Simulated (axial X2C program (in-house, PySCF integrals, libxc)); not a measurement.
# RhLi in a model world with the speed of light multiplied by 1.5: from the state search to constants, part 2 of 2

Computed with an in-house X2C program for linear molecules on PySCF integrals; all-electron X2C, Rh dyall-v3z, Li dyall-v3z.

### Step 10. PBE0, 2c

State followed: Ω = 3 (excess of +ω over −ω: ω = 1/2, ω = 5/2). The scan is laid around 2.348 Å, a first estimate of the minimum, and this SCF restarts from the orbitals of the search.

Output at 2.348 Å:

```text
two-component X2C + atomic mean field  PBE0
basis functions 167  fitting functions 857  grid points 5084
iter        total energy     max residual
   1      -4735.625820780     8.20e-06
   2      -4735.625820781     1.59e-05
converged
one-electron -6599.96986467  Coulomb 1974.37199519  exact exchange -34.32195695  xc functional -105.07739528  nuclear repulsion 30.42543589  atomic mean-field constant -1.05403497
```

Along the bond, energies from the lowest point:

```csv
R (Å),E (eV),μ (D),HOMO (eV),LUMO (eV),iterations
2.043,0.1778,3.30,-4.35,-1.98,15
2.137,0.0769,3.52,-4.34,-1.95,14
2.207,0.0318,3.66,-4.33,-1.93,15
2.278,0.0072,3.79,-4.32,-1.90,15
2.348,0.0000,3.89,-4.31,-1.88,2
2.430,0.0088,3.99,-4.30,-1.85,15
2.512,0.0336,4.08,-4.29,-1.82,14
2.618,0.0837,4.17,-4.28,-1.79,15
2.747,0.1661,4.26,-4.26,-1.77,15
2.935,0.3119,4.37,-4.24,-1.78,15
```

Dipoles are positive if Li is the positive end.

Outer spinors at the reference distance:

| ω | occupied | ε (eV) | atomic character | λ mixture |
| --- | --- | --- | --- | --- |
| -3/2 | yes | -6.46 | 100% Rh d | 100% δ |
| 5/2 | yes | -6.33 | 100% Rh d | 100% δ |
| 1/2 | yes | -6.12 | 97% Rh d | 99% σ, 1% π |
| -1/2 | yes | -5.78 | 97% Rh d, 2% Li p | 99% π, 1% σ |
| 3/2 | yes | -5.72 | 97% Rh d, 2% Li p | 99% π, 1% δ |
| 1/2 | yes | -5.23 | 96% Rh d, 3% Li p | 99% π, 1% σ |
| 3/2 | yes | -5.07 | 100% Rh d | 99% δ, 1% π |
| -3/2 | yes | -5.02 | 96% Rh d, 3% Li p | 100% π |
| -1/2 | yes | -4.58 | 56% Rh d, 19% Rh s, 17% Li s | 99% σ, 1% π |
| 1/2 | yes | -4.31 | 52% Rh s, 36% Li s, 10% Li p | 100% σ |
| -1/2 | no | -1.88 | 35% Li s, 35% Rh d, 25% Rh s | 100% σ |
| 1/2 | no | -1.29 | 48% Li p, 26% Li s, 20% Rh p | 100% σ |
| -5/2 | no | -1.16 | 99% Rh d | 100% δ |
| -1/2 | no | -0.92 | 54% Li p, 19% Rh p, 12% Rh s | 100% σ |

PBE0 fields in the half plane through the axis: z from -2.4 to 4.5 Å across, distance from the axis 0.15 to 2.25 Å upwards; Rh lies at z = 0 and Li at z = 2.348 Å; the ELF is damped to zero where the density is low.

log10 density (e/bohr³). Ten even steps from '0' (-4.53 ) to '9' (1.74 ):
```
001112222222222221110000
011222233333322222111000
112223333333333322211100
122333444444333332221100
122334455544443332221110
223345566655444443221110
223445677765544555321110
223445779775545676421110
```

ELF. Ten even steps from ' ' (0.00 ) to '@' (1.00 ):
```
                ......::==++++++==::..          
        ............::--==**####**++::..        
      ..............::--++**##%%##**==::        
    ................::--++**##**==::::....      
    ....::::::::::::::--++**++..                
    ....::--==++++++==--==++..                  
    ....::--**##++##**--==--  ++@@@@            
    ......--##..**..**----..  @@@@@@%%          
```

Re = 2.348 Å, ωe = 343 cm⁻¹, Be = 0.4656 cm⁻¹, De = 1.55 eV, μ = 3.89 D.

### Step 11. HF, 2c

The SCF at the reference distance of 2.348 Å:

```text
two-component X2C + atomic mean field  HF
basis functions 167  fitting functions 857  grid points 5084
iter        total energy     max residual
   1      -4733.514296347     3.08e-01
   2      -4733.534725996     8.62e-03
   3      -4733.537272566     7.19e-03
   4      -4733.539058799     7.03e-03
   5      -4733.541217213     7.27e-03
   6      -4733.543178174     7.35e-03
   7      -4733.543939087     7.03e-03
   8      -4733.544282031     6.85e-03
   9      -4733.544448769     6.71e-03
  10      -4733.544437892     6.60e-03
  11      -4733.544494861     6.61e-03
  12      -4733.544558493     6.63e-03
  13      -4733.544090881     6.24e-03
  14      -4733.543318789     5.79e-03
  15      -4733.541338831     4.42e-03
  16      -4733.540778212     4.54e-03
  17      -4733.538442715     3.73e-03
  18      -4733.537735843     2.65e-03
  19      -4733.537011727     2.75e-03
  20      -4733.536273419     3.30e-03
  21      -4733.536281730     1.76e-03
  22      -4733.536126636     1.58e-03
  23      -4733.535877354     1.92e-03
  24      -4733.535991075     1.27e-03
  25      -4733.536064585     1.22e-03
  26      -4733.536207560     1.23e-03
  27      -4733.536299634     1.21e-03
  28      -4733.536373727     1.26e-03
  29      -4733.536518898     1.40e-03
  30      -4733.536665468     1.63e-03
  31      -4733.536697040     1.64e-03
  32      -4733.536654213     1.52e-03
  33      -4733.536488947     1.20e-03
  34      -4733.536375811     1.07e-03
  35      -4733.536313403     1.20e-03
  36      -4733.536226157     1.15e-03
  37      -4733.536174647     1.15e-03
  38      -4733.535955363     8.91e-04
  39      -4733.535969760     9.79e-04
  40      -4733.535942316     9.01e-04
  41      -4733.535980085     1.00e-03
  42      -4733.536039050     1.06e-03
  43      -4733.536057179     1.15e-03
  44      -4733.536064938     1.18e-03
  45      -4733.536062635     1.19e-03
  46      -4733.536072509     1.22e-03
  47      -4733.536098838     1.25e-03
  48      -4733.536146166     1.29e-03
  49      -4733.536154465     1.27e-03
  50      -4733.536153427     1.25e-03
  51      -4733.536083463     1.16e-03
  52      -4733.536036907     1.15e-03
  53      -4733.536009926     1.16e-03
  54      -4733.535845172     1.04e-03
  55      -4733.535896922     1.14e-03
  56      -4733.535870315     1.12e-03
  57      -4733.535860432     1.14e-03
  58      -4733.535859543     1.15e-03
  59      -4733.535780736     1.09e-03
  60      -4733.535670675     1.00e-03
  61      -4733.535695917     1.07e-03
  62      -4733.535648991     1.04e-03
  63      -4733.535526584     1.01e-03
  64      -4733.535878264     1.26e-03
  65      -4733.536085495     1.25e-03
  66      -4733.536022364     1.03e-03
  67      -4733.536251615     1.20e-03
  68      -4733.535841846     1.41e-03
  69      -4733.535680080     1.51e-03
  70      -4733.535666284     1.36e-03
  71      -4733.535647246     1.33e-03
  72      -4733.535599416     1.39e-03
  73      -4733.535563584     1.37e-03
  74      -4733.535487827     1.13e-03
  75      -4733.535957858     1.38e-03
  76      -4733.536117784     1.10e-03
  77      -4733.535992810     9.70e-04
  78      -4733.536245348     1.16e-03
  79      -4733.535644005     1.99e-03
  80      -4733.535448351     1.92e-03
NOT converged
one-electron -6600.90994817  Coulomb 1975.42489893  exact exchange -137.42180004  xc functional 0.00000000  nuclear repulsion 30.42543589  atomic mean-field constant -1.05403497
```

No constants are quoted: too few points lie around the minimum for a second fit to confirm the first.

### Step 12. LDA, 2c

The SCF at the reference distance of 2.348 Å:

```text
two-component X2C + atomic mean field  LDA
basis functions 167  fitting functions 857  grid points 5084
iter        total energy     max residual
   1      -4730.903563468     5.34e-01
   2      -4730.910514903     1.60e-02
   3      -4730.831503566     6.82e-02
   4      -4730.915306972     6.13e-03
   5      -4730.915451882     4.52e-03
   6      -4730.915908344     1.63e-03
   7      -4730.915961845     7.62e-04
   8      -4730.915972871     2.14e-04
   9      -4730.915973600     9.15e-05
  10      -4730.915973819     6.59e-06
  11      -4730.915973820     8.88e-07
converged
one-electron -6599.20503217  Coulomb 1973.51014750  exact exchange 0.00000000  xc functional -134.59249008  nuclear repulsion 30.42543589  atomic mean-field constant -1.05403497
```

Re = 2.249 Å, ωe = 414 cm⁻¹, ωexe = 2.69 cm⁻¹, Be = 0.5073 cm⁻¹, De = 2.26 eV, μ = 4.18 D.

### Step 13. PBE50, 2c

Output at 2.348 Å:

```text
two-component X2C + atomic mean field  PBE50
basis functions 167  fitting functions 857  grid points 5084
iter        total energy     max residual
   1      -4735.721105419     1.04e-01
   2      -4735.723679031     5.94e-03
   3      -4735.722342562     1.22e-02
   4      -4735.724511012     9.30e-04
   5      -4735.724586604     9.43e-04
   6      -4735.724649747     8.37e-04
   7      -4735.724745564     6.15e-04
   8      -4735.724818915     5.47e-04
   9      -4735.724956520     5.10e-04
  10      -4735.725333050     3.17e-04
  11      -4735.725393193     2.95e-04
  12      -4735.725473827     5.42e-04
  13      -4735.725469995     2.39e-04
  14      -4735.725488383     1.33e-04
  15      -4735.725489956     2.64e-05
  16      -4735.725490026     1.75e-05
  17      -4735.725490045     1.60e-05
  18      -4735.725490059     1.06e-05
  19      -4735.725490070     8.73e-06
  20      -4735.725490080     8.13e-07
  21      -4735.725490081     4.01e-07
converged
one-electron -6599.29895745  Coulomb 1973.71878333  exact exchange -68.66536307  xc functional -70.85135381  nuclear repulsion 30.42543589  atomic mean-field constant -1.05403497
```

No constants are quoted: the points don't follow one smooth fit.

### Step 14. Correlated methods, 2c

Correlated methods: 10 electrons correlated (frozen shells, counted by type: Rh 4 s, 3 p, 1 d; Li 1 s), 240 virtual spinors in MP2.

MP2: No constants are quoted: the reference is strongly spin-contaminated.

### Step 15. A higher determinant, 2c

State: Ω = 1 (excess of +ω over −ω: ω = -1/2, ω = 3/2).

Output at the reference distance:

```text
two-component X2C + atomic mean field  PBE0
basis functions 167  fitting functions 857  grid points 5084
iter        total energy     max residual
   1      -4735.621440317     9.42e-06
   2      -4735.621440317     2.04e-05
   3      -4735.621440325     6.25e-06
   4      -4735.621440336     6.45e-06
   5      -4735.621440341     1.92e-06
   6      -4735.621440342     5.86e-07
converged
one-electron -6599.95376194  Coulomb 1974.35936208  exact exchange -34.32178103  xc functional -105.07666038  nuclear repulsion 30.42543589  atomic mean-field constant -1.05403497
```

```csv
R (Å),E above the lowest PBE0 point (eV)
2.043,0.297
2.137,0.196
2.207,0.151
2.278,0.126
2.348,0.119
2.430,0.128
2.512,0.153
2.618,0.204
2.747,0.286
```

Re = 2.347 Å, ωe = 344 cm⁻¹, Be = 0.466 cm⁻¹, μ = 3.89 D. Te = 0.12 eV.

### Step 16. The 2c curves together

Energy (eV) of the followed determinant, 2c, from each level's lowest point:

```csv
R (Å),PBE0,HF,MP2 (spin-contaminated),LDA,PBE50
2.043,0.178,0.835,0.493,0.105,0.237
2.137,0.077,0.581,0.270,0.028,0.147
2.207,0.032,0.431,0.155,0.002,0.106
2.278,0.007,0.311,0.076,0.000,0.070
2.348,0.000,n/a,n/a,0.017,0.032
2.430,0.009,0.133,0.000,0.055,0.006
2.512,0.034,0.073,0.001,0.110,0.000
2.618,0.084,0.026,0.032,0.198,0.016
2.747,0.166,0.000,0.104,0.323,0.064
2.935,0.312,0.005,0.247,0.523,0.170
```

Time for the job: 3 min (1 thread of Arm Neoverse N1, shared host).

### Step 17. Results

This closing draws on all 2 parts.

Lowest determinant that the search found at its distance, spin-free: M_S = 1, Λ = 2 (beyond closed shells: σα, δ+α, δ+β, δ-α).

Lowest determinant that the search found at its distance, 2c: Ω = 3 (excess of +ω over −ω: ω = 1/2, ω = 5/2).

```tsv
Hamiltonian	level	Re (Å)	ωe (cm⁻¹)	De (eV)	μ (D)
spin-free	PBE0	2.346	343	1.54	3.89
spin-free	LDA	2.249	414	2.26	4.18
2c	PBE0	2.348	343	1.55	3.89
2c	LDA	2.249	414	2.26	4.18
```

Dipoles are positive if Li is the positive end. No constants: spin-free HF (too few points lie around the minimum for a second fit to confirm the first); spin-free MP2 (the reference is strongly spin-contaminated); spin-free PBE50 (the points don't follow one smooth fit); 2c HF (too few points lie around the minimum for a second fit to confirm the first); 2c MP2 (the reference is strongly spin-contaminated); 2c PBE50 (the points don't follow one smooth fit).

Time per point (s) on 1 thread of Arm Neoverse N1, shared host (2c runs); the times are rough: PBE0 1.2, LDA 0.49.

At PBE0, going from spin-free to two-component changes Re by +1 mÅ, ωe by -0.1 %; the spin-free picture holds up (part of it comes from the scalar share of the two-electron terms). De moves by +0.01 eV; both De rest on single-determinant atoms, which can miss part of an open shell's spin–orbit lowering.

De refers to Rh + Li, each in the lowest determinant found, which need not be this curve's own limit. Each curve is one determinant whose occupation by symmetry is held fixed; it was picked as the lowest of a PBE0 search that is not exhaustive. De is counted from the lowest determinant-based energies of the atoms at the same level, without counterpoise correction. Density functionals use the spin component along the axis (collinear). With several unpaired electrons one determinant need not be a pure state. These are model numbers, with the speed of light changed.
